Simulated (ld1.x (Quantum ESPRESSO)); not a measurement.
# A PAW potential for cadmium, from input to tests

Task: generate the file, and judge it by its errors in other configurations, its logarithmic derivatives, its ghosts and its cutoff.

The numbers are computed with ld1.x (Quantum ESPRESSO) 7.5 (PBE, scalar-relativistic, spin-unpolarised reference atom).

## Step 1: The design

The settings as typed:

```json
{"element": "cadmium (Cd, Z = 48)", "type": "PAW", "frozen core": "[Ar] 3d10", "valence charge": "20", "reference configuration": "4s2 4p6 4d10 5s1.75 5p0.25", "partial waves": "4s (bound): rcut 1.04, rcutus 1.28 bohr; 5s (bound): rcut 1.04, rcutus 1.28 bohr; 4p (bound): rcut 1.56, rcutus 1.74 bohr; 5p (bound): rcut 1.56, rcutus 1.74 bohr; 4d (bound): rcut 1.60, rcutus 1.92 bohr; 4d channel at -0.6 Ry: rcut 1.60, rcutus 1.92 bohr", "local potential": "all-electron potential smoothed inside 1.74 bohr (lloc = -1)", "core correction": "a·sin(br)/r model core inside 0.85 bohr", "augmentation charge": "PSQ, inside the norm-conserving radii"}
```

The nodes and maxima of the atom's own shells, from an earlier all-electron run, set the scale for the radii.

All-electron outer shells of the reference configuration (PBE, scalar-relativistic, ld1.x):

| shell | level (eV) | outermost node (bohr) | outermost maximum (bohr) |
| --- | --- | --- | --- |
| 3p | -601.80 | 0.14 | 0.32 |
| 3d | -394.17 | – | 0.27 |
| 4s | -106.46 | 0.43 | 0.79 |
| 4p | -67.51 | 0.43 | 0.84 |
| 4d | -12.26 | 0.42 | 0.98 |
| 5s | -6.02 | 1.06 | 2.32 |
| 5p | -1.45 | 1.20 | 3.29 |

## Step 2: Generation

Input file Cd.in:

```
 &input
   title='Cd', zed=48., rel=1, dft='PBE', iswitch=3,
   config='[Kr] 4d10 5s1.75 5p0.25',
   nld=3, rlderiv=2.10, eminld=-10.0, emaxld=5.0, deld=0.04
 /
 &inputp
   pseudotype=3, lpaw=.true., tm=.true., lloc=-1, rcloc=1.74,
   nlcc=.true., rcore=0.85,
   which_augfun='PSQ', rmatch_augfun_nc=.true.,
   file_pseudopw='Cd.UPF', file_wfcaegen='ae.wfc', file_wfcncgen='nc.wfc', file_beta='beta', file_chi='chi', file_wfcusgen='us.wfc'
 /
6
4S  1  0   2.00   0.00  1.04  1.28  0.0
5S  2  0   1.75   0.00  1.04  1.28  0.0
4P  2  1   6.00   0.00  1.56  1.74  0.0
5P  3  1   0.25   0.00  1.56  1.74  0.0
4D  3  2  10.00   0.00  1.60  1.92  0.0
4D  3  2   0.00  -0.60  1.60  1.92  0.0
 &test
   configts(1)='4s2 4p6 4d10 5s1.75 5p0.25'
 /
```

Launch:

```sh
$ ld1.x < Cd.in > Cd.out
```

The output, Cd.out (without the banner and most projector matrices):

```text
     Program LD1 v.7.5
     --------------------------- All-electron run ----------------------------

     Cd
     scalar relativistic calculation

     atomic number is 48.00
     dft =PBE   lsd =0 sic =0 latt =0  beta=0.20 tr2=1.0E-14
     Exchange-correlation= PBE
                           (   1   4   3   4   0   0   0)
     mesh =1239 r(mesh) =  99.86297 a.u. xmin = -7.00 dx = 0.01250
     1 Ry =  13.60569312 eV, c = 137.03599908

     n l     nl                  e(Ry)          e(Ha)          e(eV)
     1 0     1S 1( 2.00)     -1949.6478      -974.8239    -26526.3090
     2 0     2S 1( 2.00)      -289.4800      -144.7400     -3938.5761
     2 1     2P 1( 6.00)      -259.7465      -129.8732     -3534.0307
     3 0     3S 1( 2.00)       -53.9846       -26.9923      -734.4983
     3 1     3P 1( 6.00)       -44.2314       -22.1157      -601.7992
     4 0     4S 1( 2.00)        -7.8244        -3.9122      -106.4569
     4 1     4P 1( 6.00)        -4.9618        -2.4809       -67.5087
     3 2     3D 1(10.00)       -28.9706       -14.4853      -394.1651
     4 2     4D 1(10.00)        -0.9012        -0.4506       -12.2609
     5 0     5S 1( 1.75)        -0.4421        -0.2210        -6.0150
     5 1     5P 1( 0.25)        -0.1064        -0.0532        -1.4473

     final scf error:  6.1E-15 reached in  27 iterations

     Etot =  -11189.230616 Ry,   -5594.615308 Ha, -152237.238040 eV

     Ekin =   11643.399113 Ry,    5821.699556 Ha,  158416.515240 eV
     Encl =  -27052.252067 Ry,  -13526.126033 Ha, -368064.639904 eV
     Eh   =    4528.186564 Ry,    2264.093282 Ha,   61609.116800 eV
     Exc  =    -308.564227 Ry,    -154.282113 Ha,   -4198.230176 eV

     normalization and overlap integrals

     s(1S/1S) =  1.000000  <r> =   0.0304  <r2> =    0.0012  r(max) =   0.0196
     s(2S/2S) =  1.000000  <r> =   0.1317  <r2> =    0.0204  r(max) =   0.1112
     s(2P/2P) =  1.000000  <r> =   0.1149  <r2> =    0.0161  r(max) =   0.0888
     s(3S/3S) =  1.000000  <r> =   0.3583  <r2> =    0.1468  r(max) =   0.3259
     s(3P/3P) =  1.000000  <r> =   0.3571  <r2> =    0.1480  r(max) =   0.3178
     s(4S/4S) =  1.000000  <r> =   0.8791  <r2> =    0.8757  r(max) =   0.7916
     s(4P/4P) =  1.000000  <r> =   0.9602  <r2> =    1.0567  r(max) =   0.8427
     s(3D/3D) =  1.000000  <r> =   0.3347  <r2> =    0.1333  r(max) =   0.2668
     s(4D/4D) =  1.000000  <r> =   1.2869  <r2> =    2.0221  r(max) =   0.9790
     s(5S/5S) =  1.000000  <r> =   2.8747  <r2> =    9.5834  r(max) =   2.3194
     s(5P/5P) =  1.000000  <r> =   4.5144  <r2> =   24.7061  r(max) =   3.2914

     ------------------------ End of All-electron run ------------------------

     --------------------- Generating PAW atomic setup --------------------

      Generating local potential from pseudized AE potential:
      Matching radius rcloc =   1.7400

      Local pseudo, rcloc= 1.740 Estimated cut-off energy=     8.34 Ry

      Computing core charge for nlcc:

       r > 0.85 : true rho core
       r < 0.85 : rho core = a sin(br)/r    a=   2.94  b=   3.34

      Integrated core pseudo-charge :   0.86
      Wfc-us  4S rcutus= 1.289  Estimated cut-off energy=    32.32 Ry
      Wfc-us  5S rcutus= 1.289  Estimated cut-off energy=    62.91 Ry
      Wfc-us  4P rcutus= 1.740  Estimated cut-off energy=    28.87 Ry
      Wfc-us  5P rcutus= 1.740  Estimated cut-off energy=    54.00 Ry
      Wfc-us  4D rcutus= 1.923  Estimated cut-off energy=    32.05 Ry
      Wfc-us  4D rcutus= 1.923  Estimated cut-off energy=    35.08 Ry

     Required augmentation: PSQ   radius:    1.920000

     Q pseudized with Bessel functions
     Expected ecutrho=     268.0018 due to l1=  0   l2=  2

     Estimated PAW energy = -606.027006 Ryd

     The PAW screened D coefficients
     4.35971     1.58967     0.00000     0.00000     0.00000     0.00000
     1.58967     0.44522     0.00000     0.00000     0.00000     0.00000
     0.00000     0.00000    -3.39704     0.13165     0.00000     0.00000
     0.00000     0.00000     0.13165    -0.33662     0.00000     0.00000
     0.00000     0.00000     0.00000     0.00000    -1.31397    -0.70694
     0.00000     0.00000     0.00000     0.00000    -0.70694    -0.37943

     The PAW descreened D coefficients (US)
    -4.89791    -2.27540     0.00000     0.00000     0.00000     0.00000
    -2.27540    -0.71056     0.00000     0.00000     0.00000     0.00000
     0.00000     0.00000     1.15354    -1.21678     0.00000     0.00000
     0.00000     0.00000    -1.21678    -2.12908     0.00000     0.00000
     0.00000     0.00000     0.00000     0.00000     2.63516     1.59506
     0.00000     0.00000     0.00000     0.00000     1.59506     0.95413

     ------------------- End of pseudopotential generation -------------------

     [... the all-electron block is printed once more ...]


     Computing logarithmic derivative in   2.11186
     Computing logarithmic derivative in   2.11186
     Computing the partial wave expansion
     R is outside the sphere for l=    0 j= 0.00
     R is outside the sphere for l=    0 j= 0.00
     R is outside the sphere for l=    1 j= 0.00
     R is outside the sphere for l=    1 j= 0.00
     R is outside the sphere for l=    2 j= 0.00
     R is outside the sphere for l=    2 j= 0.00

     ---------------------- Testing the pseudopotential ----------------------

     Cd
     scalar relativistic calculation

     atomic number is 48.00   valence charge is 20.00
     dft = SLA  PW   PBX  PBC   lsd =0 sic =0 latt =0  beta=0.20 tr2=1.0E-14
     mesh =1239 r(mesh) =  99.86297 xmin = -7.00 dx = 0.01250

     n l     nl             e AE (Ry)        e PS (Ry)    De AE-PS (Ry)
     1 0     4S   1( 2.00)       -7.82444       -7.82435       -0.00008
     2 1     4P   1( 6.00)       -4.96179       -4.96168       -0.00012
     3 2     4D   1(10.00)       -0.90116       -0.90110       -0.00007
     2 0     5S   1( 1.75)       -0.44209       -0.44207       -0.00002
     3 1     5P   1( 0.25)       -0.10637       -0.10638        0.00001

     eps = 8.2E-15  iter = 11

     Etot =  -11189.230616 Ry,   -5594.615308 Ha, -152237.238040 eV
     Etotps =  -606.026998 Ry,    -303.013499 Ha,   -8245.417357 eV

     Ekin =     444.425850 Ry,     222.212925 Ha,    6046.721726 eV
     Encl =   -1032.364593 Ry,    -516.182297 Ha,  -14046.035846 eV
     Ehrt =     290.475578 Ry,     145.237789 Ha,    3952.121571 eV
     Ecxc =    -308.563832 Ry,    -154.281916 Ha,   -4198.224808 eV
     (Ecc =      -1.057366 Ry,      -0.528683 Ha,     -14.386197 eV)

     ---------------------- End of pseudopotential test ----------------------
```

It took 1.9 s on 1 thread of Neoverse-V2, shared host. This counts the later configuration tests of the new file too.

Partial waves on a coarse radial grid (AE all-electron, PS pseudo):

```csv
r (bohr),4s AE,4s PS
0.096,0.4460,0.3854
0.192,-0.3746,0.7433
0.288,-0.6851,1.0494
0.384,-0.2675,1.2852
0.480,0.3464,1.4398
0.576,0.8430,1.5107
0.672,1.1363,1.5039
0.768,1.2456,1.4319
0.864,1.2249,1.3122
0.960,1.1266,1.1636
1.056,0.9916,1.0045
1.152,0.8465,0.8492
1.248,0.7069,0.7070
1.344,0.5808,0.5808
1.440,0.4713,0.4713
1.536,0.3789,0.3789
1.632,0.3024,0.3024
1.728,0.2399,0.2399
1.824,0.1894,0.1894
1.920,0.1489,0.1489
2.016,0.1167,0.1167
2.112,0.0913,0.0913
2.208,0.0712,0.0712
2.304,0.0554,0.0554
2.400,0.0431,0.0431
2.496,0.0334,0.0334
```

(Continued in part 2 of 2.)
